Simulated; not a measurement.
# Sb3S: one candidate structure

Aim: relax Sb3S from this start, Na3As type (P6_3/mmc, No. 194), and see where it ends.


Computed with an electronic-structure code (DFT PBE, scalar-relativistic, plane waves, PAW, unless a step's input says otherwise).

## (1) Starting point

It takes space group P6_3/mmc (No. 194, hexagonal). Conventional cell: a = 5.430 Å, b = 5.430 Å, c = 9.486 Å, α = 90.00°, β = 90.00°, γ = 120.00°. Around Sb (site symmetry -6m2) lie 3 S at 3.13 Å and 6 Sb at 3.51 Å. Around Sb (site symmetry 3m) lie 4 S at 3.16 to 3.51 Å and 7 Sb at 3.16 to 3.51 Å. S (site symmetry -6m2) is surrounded by 11 Sb at 3.13 to 3.51 Å.

Structure file:

```cif
data_structure
_symmetry_space_group_name_H-M 'P 1'
_symmetry_Int_Tables_number 1
_cell_length_a 5.4296
_cell_length_b 5.4296
_cell_length_c 9.4856
_cell_angle_alpha 90.000
_cell_angle_beta 90.000
_cell_angle_gamma 120.000
_cell_volume 242.18
loop_
_atom_site_label
_atom_site_type_symbol
_atom_site_fract_x
_atom_site_fract_y
_atom_site_fract_z
_atom_site_occupancy
Sb1 Sb 0.00000 0.00000 0.25000 1
Sb2 Sb 0.00000 0.00000 0.75000 1
Sb3 Sb 0.33333 0.66667 0.58330 1
Sb4 Sb 0.66667 0.33333 0.08330 1
Sb5 Sb 0.33333 0.66667 0.91670 1
Sb6 Sb 0.66667 0.33333 0.41670 1
S1 S 0.33333 0.66667 0.25000 1
S2 S 0.66667 0.33333 0.75000 1
```

## (2) Quick check of gap, pressure and forces

input.yaml reads:

```yaml
crystal:
  lattice:
    - [5.4295909465, 0.0, 0.0]
    - [-2.7147954733, 4.7021636919, 0.0]
    - [0.0, 0.0, 9.4856294517]
  atoms:
    - { symbol: Sb, position: [0.0, 0.0, 0.25] }
    - { symbol: Sb, position: [0.0, 0.0, 0.75] }
    - { symbol: Sb, position: [0.3333333333, 0.6666666667, 0.5833] }
    - { symbol: Sb, position: [0.6666666667, 0.3333333333, 0.0833] }
    - { symbol: Sb, position: [0.3333333333, 0.6666666667, 0.9167] }
    - { symbol: Sb, position: [0.6666666667, 0.3333333333, 0.4167] }
    - { symbol: S, position: [0.3333333333, 0.6666666667, 0.25] }
    - { symbol: S, position: [0.6666666667, 0.3333333333, 0.75] }
basis:
  ecutwfc: 420
kpoints:
  mp_grid: { grid: [6, 6, 2] }
hamiltonian:
  xc: pbe
scf:
  occupations: { method: gaussian, width: 0.1 }
  lower_state_search: "off"
output:
  forces: true
  stress: true
  eigenvalues: true
```

The run is started by

```sh
dft run input.yaml --threads 1 --pin off --max-ram 2560MiB --backend cpu --events-out ev --progress --plain --runs-dir out
```

The program printed, cut to the lines that bear on the results:

```text
Warning: RAYON_NUM_THREADS=1 ignored (pool sized by the plan → 1); use --threads N
[...]
Pseudopotentials: kind: paw
Pseudopotential: Sb, paw, valence charge 15, recommended cutoff 420 eV (normal), Sb.paw
Pseudopotential: S, paw, valence charge 6, recommended cutoff 420 eV (normal), S.paw
Functional definition: PBE
[...]
Crystal: 8 atoms, lattice volume = 242.176 Å³
Basis set: ecut = 420 eV, 4729 PW (Γ), exchange–correlation on 80×80×128 points (8 copies of the dense FFT grid, shifted against one another)
Bands: 62, of which v1, the nominal top of the filled ones, is band 51 counted from 1 (50 counted from 0)
Symmetry: 24 space group operations
Space group: P63/mmc (ITA 194), of the structure as read, at distance tolerance 6.2e-5 Å
[...]
Entropy (-TS):   -0.037715 eV (-4.714 meV/atom)
Fermi energy:    7.735833 eV
[...]
--- Forces (eV/Å), atoms counted from 1 ---
  atom   1  Sb    -0.00000000     0.00000000    -0.00000000
  atom   2  Sb     0.00000000    -0.00000000     0.00000000
  atom   3  Sb    -0.00000000    -0.00000000    -0.52883546
  atom   4  Sb    -0.00000000     0.00000000    -0.52883546
  atom   5  Sb     0.00000000    -0.00000000     0.52883546
  atom   6  Sb     0.00000000     0.00000000     0.52883546
  atom   7  S      0.00000000     0.00000000    -0.00000000
  atom   8  S     -0.00000000    -0.00000000     0.00000000
[...]
--- Stress (GPa, compression-positive) ---
       -7.876145      -0.000000       0.000000
       -0.000000      -7.876145      -0.000000
        0.000000      -0.000000      -5.547865
  P = ⅓ Tr σ = -7.1001 GPa (-71.001 kbar)
--- Band table (eV; the first three rows and the last of 14) ---
[...]
```

Wall time 9 s (1 thread of Arm Neoverse V2, shared host); peak memory 0.52 GiB.

Read-out: pressure -7.1 GPa, largest force 0.53 eV/Å, gap on this mesh none (metal). With stress or forces this large, a rough relaxation on a coarse mesh goes ahead of the careful one.

(Part 1 of 3 ends here.)
